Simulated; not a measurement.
# LuAs: the band gap up the ladder of functionals

Aim: see whether LuAs (rocksalt) has a gap and how its size depends on the level of theory: PBE, r2SCAN, HSE06.

The runs shown are made with an electronic-structure code. PAW datasets, plane waves. The values are computed, spin-unpolarised, and not measurements.

**1. The system as given**

The cell was relaxed beforehand with r2SCAN.

The symmetry is Fm-3m (No. 225, cubic); conventional cell a = 5.679 Å, 22.89 Å³ an atom. Near Lu stand 6 As at 2.84 Å; near As stand 6 Lu at 2.84 Å.

The structure in full:

```cif
data_structure
_symmetry_space_group_name_H-M 'Fm-3m'
_symmetry_Int_Tables_number 225
_cell_length_a 5.6786
_cell_length_b 5.6786
_cell_length_c 5.6786
_cell_angle_alpha 90.000
_cell_angle_beta 90.000
_cell_angle_gamma 90.000
_cell_volume 183.11
loop_
_atom_site_label
_atom_site_type_symbol
_atom_site_symmetry_multiplicity
_atom_site_Wyckoff_symbol
_atom_site_fract_x
_atom_site_fract_y
_atom_site_fract_z
_atom_site_occupancy
Lu1 Lu 4 a 0.00000 0.00000 0.00000 1
As1 As 4 b 0.50000 0.00000 0.00000 1
```

**2. PBE bands along the symmetry lines**

The input, input.yaml:

```yaml
crystal:
  lattice:
    - [0.0, 2.8392850282, 2.8392850282]
    - [2.8392850282, 0.0, 2.8392850282]
    - [2.8392850282, 2.8392850282, 0.0]
  atoms:
    - { symbol: Lu, position: [0.0, 0.0, 0.0] }
    - { symbol: As, position: [0.5, 0.5, 0.5] }
kpoints:
  mp_grid: { grid: [8, 8, 8] }
  band_path:
    path:
      - [[0.0, 0.0, 0.0], [0.5, 0.0, 0.5], [0.625, 0.25, 0.625]]
      - [[0.375, 0.375, 0.75], [0.0, 0.0, 0.0], [0.5, 0.5, 0.5], [0.5, 0.25, 0.75], [0.5, 0.0, 0.5]]
    npoints: 10
hamiltonian:
  xc: pbe
scf:
  occupations: { method: fermi_dirac, width: 0.02 }
  n_extra_bands: 4
output:
  forces: true
  stress: true
  eigenvalues: true
  write_density: true
  write_potential: true
  elf: true
  volumetric_format: npy
```

Command:

```sh
dft run input.yaml --threads 2 --pin off --max-ram 2211MiB --backend cpu --events-out ev --progress --plain --runs-dir out
```

Standard output:

```text
Warning: RAYON_NUM_THREADS=2 ignored (pool sized by the plan → 2); use --threads N
scf.n_extra_bands = 4 over 20 filled bands (N_el = 40.0): the run solves 24 bands
Engine: dft, aarch64-unknown-linux-gnu
Pseudopotentials: kind: paw
Pseudopotential: Lu, paw, valence charge 25, recommended cutoff 420 eV (normal), Lu.paw
Pseudopotential: As, paw, valence charge 15, recommended cutoff 420 eV (normal), As.paw
Functional definition: PBE
  parameter kappa = 0.804
  parameter beta = 0.06672455060314922
  exchange = pbe_x(kappa = kappa, mu = beta*pi^2/3)
  correlation = pbe_c(beta = beta)
Crystal: 2 atoms, lattice volume = 45.778 Å³
Basis set: ecut = 420 eV, 893 PW (Γ), exchange–correlation on 54×54×54 points (8 copies of the dense FFT grid, shifted against one another)
Bands: 24, of which v1, the nominal top of the filled ones, is band 20 counted from 1 (19 counted from 0)
Symmetry: 48 space group operations
Space group: Fm-3m (ITA 225), of the structure as read, at distance tolerance 3.6e-5 Å
k-points: 29 of 512
Non-local potential: Lu, projectors of the file, l = 0: 3, l = 1: 2, l = 2: 2, l = 3: 3
Non-local potential: As, projectors of the file, l = 0: 2, l = 1: 2, l = 2: 3, l = 3: 1
PAW form: soft (Blöchl's): semilocal exchange-correlation on the pseudo side does not see the compensation charge
PAW one-centre angular grid: Lu, 590 points (default); XC on 64 Gauss nodes
PAW one-centre angular grid: As, 590 points (default); XC on 64 Gauss nodes
Initial density: superposition of atomic densities (neutral atoms: chi_scale 0, normalization atom), corrected by the library's trained network
Initial wavefunctions: pseudopotential atomic-orbital guess
Functional: x = pbe(κ = 0.804, μ = 0.2195149727645171), c = pbe(β = 0.06672455060314922)
SCF iter   1: F=—  HF=-19591.433066 eV  |F-HF|=—  |Δ(HF+E_count)|=         —  Δρ=8.25e-4  dr2=4.53e-4  ethr=1.77e-3  ⟨swp⟩=5.0  Hψ=3357  notcnv=0
preconditioner: auto → none  [insulator: Δε(μ)=0.434 eV  Ē_g=12.965 eV  σ=0.020 eV  W_gap=0.50  n_scr=14 (ndim 8)  ℏωp=29.0 eV  f_vac=0.000  D(μ)=0.59/eV (n_scr^D=0)  ε∞_Penn≈6.0]
SCF iter   2: F=—  HF=-19591.431179 eV  |F-HF|=—  |Δ(HF+E_count)|=   1.89e-3  Δρ=4.54e-4  dr2=6.59e-5  ethr=1.13e-6  ⟨swp⟩=3.1  Hψ=2274  notcnv=0  defer=1
SCF iter   3: F=—  HF=-19591.431158 eV  |F-HF|=—  |Δ(HF+E_count)|=   2.09e-5  Δρ=2.54e-4  dr2=1.20e-5  ethr=1.65e-7  ⟨swp⟩=3.2  Hψ=1742  notcnv=0  defer=1
SCF iter   4: F=—  HF=-19591.431170 eV  |F-HF|=—  |Δ(HF+E_count)|=   1.25e-5  Δρ=1.19e-4  dr2=2.70e-6  ethr=2.99e-8  ⟨swp⟩=2.1  Hψ=1332  notcnv=0  defer=1
SCF iter   5: F=—  HF=-19591.431173 eV  |F-HF|=—  |Δ(HF+E_count)|=   2.66e-6  Δρ=2.38e-5  dr2=9.89e-8  ethr=6.74e-9  ⟨swp⟩=2.2  Hψ=1283  notcnv=0  defer=1
SCF iter   6: F=-19591.431173 eV  HF=-19591.431173 eV  |F-HF|=2.93e-9  |Δ(HF+E_count)|=   1.96e-7  Δρ=4.26e-6  dr2=3.73e-9  ethr=2.47e-10  ⟨swp⟩=12.6  Hψ=6812  notcnv=0
SCF 1 converged in 6 iterations: F = -19591.431173 eV  dr2 = 3.73e-9
  Residual-converged pass: ⟨swp⟩=1.1  Hψ=814  notcnv=0  max |occ|·‖R‖ = 7.0e-9 eV (tolerance 1.0e-8 eV)  dr2=3.73e-9  dr2_onsite=4.91e-9  max |Δocc| = 1.5e-11
NSCF: frozen V_eff on 62 k-points
SCF converged after 6 iterations
Free energy (F): -19591.431173 eV
Harris-Foulkes:  -19591.431173 eV  (|F-HF|=2.93e-9)
Internal energy: -19591.430505 eV  (E = F + TS)
E sigma→0 (E₀):  -19591.430839 eV
Entropy (-TS):   -0.000668 eV (-0.334 meV/atom)
Fermi energy:    13.390229 eV
--- Per-component energies (eV) ---
  E_band       = -181.106651
  E_kinetic    = 523.730579
  E_local      = -8213.564105  (includes V_loc(G=0)·N_el)
  E_nonlocal   = -95.304764
  E_hartree    = 3679.175896
  E_xc         = -299.183376
  E_vxc        = -339.977406  (∫ρ·V_xc dr)
  E_paw        = -9208.885976  (= ΣΔE_a)
  E_vpaw       = 585.656172  (= ΣTr[D̂ρ^β])
  E_aug_tail   = 0.000032  (compensation charges beyond the density's cutoff)
  E_ewald      = -5977.398791
  E_smearing   = -0.000668  (= −TS)
  E_closure    = -0.000000  (closes the sum)
  Σ components = -19591.431173   (vs F -19591.431173, Δ=0.00e0)
--- Forces (eV/Å), atoms counted from 1 ---
  atom   1  Lu    -0.00000000     0.00000000     0.00000000
  atom   2  As     0.00000000    -0.00000000    -0.00000000
  max |Σ_I F_I| component: 1.25e-30 eV/Å
--- Stress (GPa, compression-positive) ---
        0.761072       0.000000       0.000000
        0.000000       0.761072       0.000000
        0.000000      -0.000000       0.761072
  P = ⅓ Tr σ = 0.7611 GPa (7.611 kbar)
--- Band table (eV; the first three rows and the last of 29) ---
  k-point 0: bands = ["-42.5755", "-21.0550", "-21.0550", "-21.0389", "-21.0389", "-21.0389", "-13.2271", "-13.2271", "-13.2271", "1.9114", "8.6069", "8.6069", "8.6069", "8.6426", "8.6876", "8.6876", "8.6876", "14.1146", "14.1146", "14.1146", "15.0212", "15.0212", "15.0212", "15.9117"]
  k-point 1: bands = ["-42.5749", "-21.0553", "-21.0553", "-21.0389", "-21.0388", "-21.0388", "-13.2474", "-13.2282", "-13.2282", "2.1039", "8.6014", "8.6147", "8.6147", "8.6455", "8.6828", "8.6828", "8.6878", "12.5801", "13.2652", "13.2652", "15.3609", "15.3609", "15.3865", "16.9693"]
  k-point 2: bands = ["-42.5737", "-21.0560", "-21.0560", "-21.0388", "-21.0385", "-21.0385", "-13.2958", "-13.2307", "-13.2307", "2.6265", "8.5864", "8.6361", "8.6361", "8.6527", "8.6720", "8.6720", "8.6883", "10.6600", "12.2637", "12.2637", "15.6552", "16.0663", "16.0663", "18.8168"]
  k-point 28: bands = ["-42.5708", "-21.0559", "-21.0543", "-21.0383", "-21.0383", "-21.0370", "-13.3065", "-13.3065", "-13.2726", "3.4911", "8.6267", "8.6496", "8.6496", "8.6684", "8.6684", "8.6742", "8.6888", "10.7136", "10.7136", "10.7805", "16.5379", "16.5379", "16.8411", "18.5909"]
```

Run time: 3.5 s. Hardware: 2 threads of Arm Neoverse N1, shared host; peak memory 0.34 GiB.

Band energies at the special points (eV, zero at the top of v, the last band that the electrons fill by count):

| point | v−1 | v | c | c+1 |
| --- | --- | --- | --- | --- |
| Γ | 0.00 | 0.00 | 0.91 | 0.91 |
| X | -1.50 | -1.50 | -1.12 | 2.25 |
| U | -3.69 | -2.17 | 0.66 | 3.67 |
| K | -3.69 | -2.17 | 0.66 | 3.67 |
| L | -2.73 | -2.73 | 3.13 | 3.57 |
| W | -3.40 | -3.33 | 2.42 | 2.42 |

Bands v and c along the path (eV from the top of v):

```
distance (1/Å)  point      v      c
          0.00      Γ   0.00   0.91
          0.22         -0.56   0.62
          0.44         -1.11   0.01
          0.66         -1.40  -0.58
          0.89         -1.49  -0.98
          1.11      X  -1.50  -1.12
          1.18         -1.54  -0.85
          1.26         -1.65  -0.50
          1.34         -1.81  -0.14
          1.42         -2.00   0.24
          1.50      U  -2.17   0.66
          1.50      K  -2.17   0.66
          1.62         -2.40   1.40
          1.85         -2.56   2.63
          2.08         -2.25   1.84
          2.32         -1.27   1.26
          2.55         -0.26   0.95
          2.67      Γ   0.00   0.91
          2.77         -0.21   0.99
          2.96         -1.07   1.31
          3.15         -1.85   1.54
          3.34         -2.41   2.01
          3.53         -2.69   2.78
          3.63      L  -2.73   3.13
          3.71         -2.72   3.03
          3.86         -2.65   2.73
          4.02         -2.60   2.42
          4.18         -2.70   2.10
          4.33         -3.08   2.27
          4.41      W  -3.33   2.42
          4.47         -3.28   2.03
          4.58         -2.97   1.22
          4.69         -2.57   0.44
          4.80         -2.01  -0.30
          4.91         -1.56  -0.94
          4.97      X  -1.50  -1.12
```

At the PBE level the bands overlap by 1.12 eV: a metal.

The maps below are laid out on this run's own conventional cell (a, b, c = 5.679, 5.679, 5.679 Å).

Density in a lattice plane of the grid's cell (edges 5.68 and 5.68 Å, at 0.000 of the third edge), which holds Lu and As.

Ten even steps from '0' (0.10 e/Å³) to '9' (47.44 e/Å³):
```
641000000012421000000014
110000000000000000000001
000000000000000000000000
000000000000000000000000
000000000000000000000000
000000000000000000000000
000000000000000000000000
000000000001110000000000
421000000014641000000012
741000000027972000000014
421000000014641000000012
000000000001110000000000
000000000000000000000000
000000000000000000000000
000000000000000000000000
000000000000000000000000
000000000000000000000000
110000000000000000000001
641000000012421000000014
972000000014741000000027
```
Columns run along the first of these edges and rows up along the second, over one cell in 24 and 20 even steps from the bottom left corner. Atoms in the plane (fractional): Lu at (0.00, 0.00), Lu at (0.50, 0.50), As at (0.00, 0.50), As at (0.50, 0.00).

ELF in the same plane.

Ten even steps from ' ' (0.07) to '@' (0.86):
```
@@@@@@##--..--######==::..::==######--..--##@@@@
@@@@%%==..  --##%%##**++==++**##%%##--  ..==%%@@
**++--..    ::**##################**::    ..--++
....        ::==**##############**==::        ..
--------::::..::::--------------::::..::::------
########**==::        ......        ::==**######
##########**::    ..--++**++--..    ::**########
==++**##%%##--  ..==%%@@@@@@%%==..  --##%%##**++
..::==######--..--##@@@@@@@@@@##--..--######==::
::..--**####--..==%%@@@@@@@@@@%%==..--####**--..
..::==######--..--##@@@@@@@@@@##--..--######==::
==++**##%%##--  ..==%%@@@@@@%%==..  --##%%##**++
##########**::    ..--++**++--..    ::**########
########**==::        ......        ::==**######
--------::::..::::--------------::::..::::------
....        ::==**##############**==::        ..
**++--..    ::**##################**::    ..--++
@@@@%%==..  --##%%##**++==++**##%%##--  ..==%%@@
@@@@@@##--..--######==::..::==######--..--##@@@@
@@@@@@%%==..--####**--..::..--**####--..==%%@@@@
```
Columns run along the first of these edges and rows up along the second, over one cell in 24 and 20 even steps from the bottom left corner. Atoms in the plane (fractional): Lu at (0.00, 0.00), Lu at (0.50, 0.50), As at (0.00, 0.50), As at (0.50, 0.00).

Both are smooth fields of the valence electrons: close to the nuclei they are not physical.

Outside the cores ELF peaks at 0.71 beside As, off the lines to its neighbours, 1.2 Å from As; 0.70 on the As–Lu line, 1.1 Å from As.

**3. Single point with r2SCAN**

After the self-consistent run the levels are solved at the k-points that the input lists.

input.yaml: that of step 2 with these lines changed.

```diff
@@ -12,7 +12,11 @@
     path:
-      - [[0.0, 0.0, 0.0], [0.5, 0.0, 0.5], [0.625, 0.25, 0.625]]
-      - [[0.375, 0.375, 0.75], [0.0, 0.0, 0.0], [0.5, 0.5, 0.5], [0.5, 0.25, 0.75], [0.5, 0.0, 0.5]]
-    npoints: 10
+      - [0.0, 0.0, 0.0]
+      - [0.5, 0.0, 0.5]
+      - [0.625, 0.25, 0.625]
+      - [0.375, 0.375, 0.75]
+      - [0.5, 0.5, 0.5]
+      - [0.5, 0.25, 0.75]
+    npoints: 1
 hamiltonian:
-  xc: pbe
+  xc: r2scan
 scf:
```

Command:

```sh
dft run input.yaml --threads 2 --pin off --max-ram 2211MiB --backend cpu --events-out ev --progress --plain --runs-dir out
```

Standard output:

```text
Warning: RAYON_NUM_THREADS=2 ignored (pool sized by the plan → 2); use --threads N
scf.n_extra_bands = 4 over 20 filled bands (N_el = 40.0): the run solves 24 bands
[... 2 set-up lines as earlier in the session ...]
Pseudopotential: Lu, paw, valence charge 25, recommended cutoff 500 eV (meta_gga), Lu.paw
Pseudopotential: As, paw, valence charge 15, recommended cutoff 500 eV (meta_gga), As.paw
Functional definition: r2SCAN
  parameter k0 = 0.174
  parameter k1 = 0.065
  parameter a1 = 4.9479
  exchange = r2scan_x(k0 = k0, k1 = k1, a1 = a1)
  correlation = r2scan_c
Crystal: 2 atoms, lattice volume = 45.778 Å³
Basis set: ecut = 500 eV, 1211 PW (Γ), exchange–correlation on 120×120×120 points (64 copies of the dense FFT grid, shifted against one another)
Bands: 24, of which v1, the nominal top of the filled ones, is band 20 counted from 1 (19 counted from 0)
[... 2 set-up lines as earlier in the session ...]
k-points: 29 of 512
[... 3 set-up lines as earlier in the session ...]
PAW frozen core: Lu, regenerated for the run's functional (the file was generated under x = pbe(κ = 0.804, μ = 0.2195149727645171), c = pbe(β = 0.06672455060314922))
PAW frozen core: As, regenerated for the run's functional (the file was generated under x = pbe(κ = 0.804, μ = 0.2195149727645171), c = pbe(β = 0.06672455060314922))
PAW one-centre angular grid: Lu, 974 points (default); XC on 160 Gauss nodes
PAW one-centre angular grid: As, 590 points (default); XC on 160 Gauss nodes
[... 2 set-up lines as earlier in the session ...]
Functional: x = r2scan, c = r2scan; τ floored in thin density (d = 2e-4 eV/Å³)
SCF iter   1: F=—  HF=-19611.688051 eV  |F-HF|=—  |Δ(HF+E_count)|=         —  Δρ=9.21e-3  dr2=4.14e-2  dr2_τ=1.76e-2  ethr=1.77e-3  ⟨swp⟩=5.1  Hψ=3396  notcnv=0
preconditioner: auto → none  [insulator: Δε(μ)=0.142 eV  Ē_g=13.877 eV  σ=0.020 eV  W_gap=0.94  n_scr=14 (ndim 8)  ℏωp=29.0 eV  f_vac=0.000  D(μ)=0.09/eV (n_scr^D=0)  ε∞_Penn≈5.4]
SCF iter   2: F=—  HF=-19611.699111 eV  |F-HF|=—  |Δ(HF+E_count)|=   1.11e-2  Δρ=6.81e-3  dr2=1.25e-2  dr2_τ=3.19e-3  ethr=1.03e-4  ⟨swp⟩=3.8  Hψ=2369  notcnv=0  defer=1
SCF iter   3: F=—  HF=-19611.685847 eV  |F-HF|=—  |Δ(HF+E_count)|=   1.33e-2  Δρ=2.49e-3  dr2=1.29e-3  dr2_τ=2.10e-4  ethr=3.13e-5  ⟨swp⟩=3.9  Hψ=2075  notcnv=0  defer=1
SCF iter   4: F=—  HF=-19611.686057 eV  |F-HF|=—  |Δ(HF+E_count)|=   2.10e-4  Δρ=1.19e-3  dr2=2.43e-4  dr2_τ=2.57e-5  ethr=3.24e-6  ⟨swp⟩=2.0  Hψ=1360  notcnv=0  defer=1
SCF iter   5: F=—  HF=-19611.686166 eV  |F-HF|=—  |Δ(HF+E_count)|=   1.09e-4  Δρ=1.32e-4  dr2=3.61e-6  dr2_τ=2.07e-7  ethr=6.08e-7  ⟨swp⟩=2.0  Hψ=1050  notcnv=0  defer=1
SCF iter   6: F=—  HF=-19611.686168 eV  |F-HF|=—  |Δ(HF+E_count)|=   2.68e-6  Δρ=2.37e-5  dr2=1.02e-7  dr2_τ=2.21e-8  ethr=2.50e-10  ⟨swp⟩=11.0  Hψ=7151  notcnv=0
SCF iter   7: F=-19611.686168 eV  HF=-19611.686168 eV  |F-HF|=7.16e-9  |Δ(HF+E_count)|=   1.18e-7  Δρ=5.33e-6  dr2=8.09e-9  dr2_τ=1.09e-9  ethr=2.50e-10  ⟨swp⟩=10.2  Hψ=5543  notcnv=0
SCF 1 converged in 7 iterations: F = -19611.686168 eV  dr2 = 8.09e-9
NSCF: frozen V_eff on 6 k-points
SCF converged after 7 iterations
Free energy (F): -19611.686168 eV
Harris-Foulkes:  -19611.686168 eV  (|F-HF|=7.16e-9)
Internal energy: -19611.685822 eV  (E = F + TS)
E sigma→0 (E₀):  -19611.685995 eV
Entropy (-TS):   -0.000346 eV (-0.173 meV/atom)
Fermi energy:    13.302220 eV
--- Per-component energies (eV) ---
  E_band       = -203.583298
  E_kinetic    = 524.351862
  E_local      = -8218.680264  (includes V_loc(G=0)·N_el)
  E_nonlocal   = -100.933659
  E_hartree    = 3683.299290
  E_xc         = -290.764730
  E_vxc        = -378.844376  (∫ρ·V_xc dr)
  E_paw        = -9230.779652  (= ΣΔE_a)
  E_vpaw       = 583.804280  (= ΣTr[D̂ρ^β])
  E_aug_tail   = 0.000006  (compensation charges beyond the density's cutoff)
  E_vtau       = 20.122197  (kinetic-family band-sum trace: ∫τ·v_τ [+ j·A + Jᵃ·Aᵃ] dr)
  E_ewald      = -5977.398791
  E_core_change = -0.779885  (= ΣΔE_core)
  E_smearing   = -0.000346  (= −TS)
  E_closure    = -0.000000  (closes the sum)
  Σ components = -19611.686168   (vs F -19611.686168, Δ=0.00e0)
--- Forces (eV/Å), atoms counted from 1 ---
  atom   1  Lu    -0.00000000     0.00000000    -0.00000000
  atom   2  As     0.00000000     0.00000000     0.00000000
  max |Σ_I F_I| component: 1.25e-30 eV/Å
--- Stress (GPa, compression-positive) ---
       -0.010770       0.000000      -0.000000
        0.000000      -0.010770       0.000000
        0.000000      -0.000000      -0.010770
  P = ⅓ Tr σ = -0.0108 GPa (-0.108 kbar)
--- Band table (eV; the first three rows and the last of 29) ---
  k-point 0: bands = ["-44.3904", "-21.7419", "-21.7419", "-21.7246", "-21.7246", "-21.7246", "-14.3861", "-14.3861", "-14.3861", "1.3292", "8.4078", "8.4078", "8.4078", "8.4549", "8.4972", "8.4972", "8.4972", "13.9394", "13.9394", "13.9394", "15.1786", "15.1786", "15.1786", "16.0063"]
  k-point 1: bands = ["-44.3899", "-21.7423", "-21.7423", "-21.7246", "-21.7244", "-21.7244", "-14.4066", "-14.3870", "-14.3870", "1.5275", "8.4023", "8.4163", "8.4163", "8.4577", "8.4924", "8.4924", "8.4974", "12.4714", "13.1043", "13.1043", "15.5185", "15.5185", "15.5901", "17.0733"]
  k-point 2: bands = ["-44.3885", "-21.7431", "-21.7431", "-21.7245", "-21.7240", "-21.7240", "-14.4553", "-14.3890", "-14.3890", "2.0654", "8.3870", "8.4396", "8.4396", "8.4646", "8.4815", "8.4815", "8.4979", "10.5083", "12.0710", "12.0710", "15.9223", "16.2512", "16.2512", "18.9938"]
  k-point 28: bands = ["-44.3854", "-21.7430", "-21.7411", "-21.7239", "-21.7239", "-21.7224", "-14.4650", "-14.4650", "-14.4312", "2.9592", "8.4323", "8.4557", "8.4557", "8.4771", "8.4771", "8.4850", "8.4975", "10.4817", "10.4817", "10.5759", "16.7361", "16.7361", "17.1233", "18.8645"]
```

It took 6.6 s on 2 threads of Arm Neoverse N1, shared host; peak memory 0.45 GiB.

Near the gap, in eV above the top of the last filled band v; c is the band after it:

| point | v−1 | v | c | c+1 |
| --- | --- | --- | --- | --- |
| Γ | 0.00 | 0.00 | 1.24 | 1.24 |
| X | -1.55 | -1.55 | -0.82 | 2.87 |
| U | -3.77 | -2.24 | 1.03 | 4.15 |
| K | -3.77 | -2.24 | 1.03 | 4.15 |
| L | -2.79 | -2.79 | 3.65 | 4.00 |
| W | -3.46 | -3.36 | 2.80 | 2.80 |

At the r2SCAN level the bands overlap by 0.82 eV: a metal or semimetal.

**4. HSE06**

The input, input.yaml:

```yaml
crystal:
  lattice:
    - [0.0, 2.8392850282, 2.8392850282]
    - [2.8392850282, 0.0, 2.8392850282]
    - [2.8392850282, 2.8392850282, 0.0]
  atoms:
    - { symbol: Lu, position: [0.0, 0.0, 0.0] }
    - { symbol: As, position: [0.5, 0.5, 0.5] }
kpoints:
  mp_grid: { grid: [6, 6, 6] }
hamiltonian:
  xc: hse06
scf:
  occupations: { method: fermi_dirac, width: 0.02 }
  n_extra_bands: 4
output:
  forces: true
  stress: true
  eigenvalues: true
```

Command:

```sh
dft run input.yaml --threads 2 --pin off --max-ram 2211MiB --backend cpu --events-out ev --progress --plain --runs-dir out
```

Standard output, cut to the lines that bear on the results:

```text
Warning: output.stress: scf.convergence.dr2_threshold = 1e-7 eV (the SCF's general default) is looser than the 2e-10 eV advised for a printed stress (1e-10 eV for each atom of the cell: 2). What an SCF threshold leaves in a stress goes as its square root, and in the free energy as the [...]
Warning: output.stress: scf.exx.energy_threshold = 1e-6 eV is looser than the 2e-8 eV advised for a stress under a hybrid functional (1e-8 eV for each atom of the cell: 2). Every SCF of the exchange loop can meet its threshold on dr2 while the loop round them stops early: no threshold on [...]
Warning: RAYON_NUM_THREADS=2 ignored (pool sized by the plan → 2); use --threads N
scf.n_extra_bands = 4 over 20 filled bands (N_el = 40.0): the run solves 24 bands
[...]
[... 3 set-up lines as earlier in the session ...]
Functional definition: HSE06
[...]
Crystal: 2 atoms, lattice volume = 45.778 Å³
Basis set: ecut = 420 eV, 893 PW (Γ), exchange–correlation on 54×54×54 points (8 copies of the dense FFT grid, shifted against one another)
[...]
Frozen-core exchange: fock
[...]
SCF iter   2: F=-19592.721167 eV  HF=-19592.721167 eV  |F-HF|=6.55e-11  |Δ(HF+E_count)|=  7.49e-10  Δρ=7.62e-7  dr2=2.90e-10  ethr=2.40e-12  ⟨swp⟩=4.8  Hψ=1236  notcnv=0
[...]
hybrid outer 3: dexx = +1.395e-9 eV, tail = 9.66e-10 eV, Δε = 9.12e-5 eV (about 1.71e-5 eV left of the loop's levels), ΔF = 1.23e-28 eV/Å (tail 8.74e-29)
hybrid SCF converged: 3 outer / 14 inner (+6 warm-up), last move |dexx| = 1.40e-9 eV, tail = 9.66e-10 eV
Stability not checked: this state was not tested for a lower state beside it, because the functional holds exact exchange (a hybrid, or Hartree-Fock), whose exchange loop this test does not read (fock_operator; see scf.lower_state_search)
Free energy (F): -19592.721167 eV
Frozen-core exchange: fock
[...]
E sigma→0 (E₀):  -19592.721166 eV
Entropy (-TS):   -0.000000 eV (-0.000 meV/atom)
Fermi energy:    13.323533 eV
[...]
--- Forces (eV/Å), atoms counted from 1 ---
  atom   1  Lu     0.00000000    -0.00000000     0.00000000
  atom   2  As    -0.00000000     0.00000000     0.00000000
[...]
--- Stress (GPa, compression-positive) ---
        1.084958       0.000000      -0.000000
       -0.000000       1.084958       0.000000
        0.000000       0.000000       1.084958
  P = ⅓ Tr σ = 1.0850 GPa (10.850 kbar)
--- Band table (eV; the first three rows and the last of 16) ---
[... band rows left out ...]
[...]
```

Wall time 66 s (2 threads of Arm Neoverse N1, shared host); peak memory 1.6 GiB.

HSE06: no gap; the band counted as the lowest empty one dips 0.73 eV below the top of the last filled one among the points of the k mesh.

**5. The ladder**

```
 level  gap (eV)                kind  from PBE (eV)
   PBE     -1.12             overlap              0
r2SCAN     -0.82             overlap          +0.30
 HSE06     -0.73  overlap, mesh only          +0.39
```

Meshes: PBE 8×8×8, r2SCAN 8×8×8, HSE06 6×6×6. Gaps marked «mesh only» don't see the path that PBE's does.

Every level leaves the bands touching or overlapping. Spin-orbit coupling is left out, though the cell holds Lu (Z = 71); in an element this heavy it can shift bands and gaps by tenths of an eV.
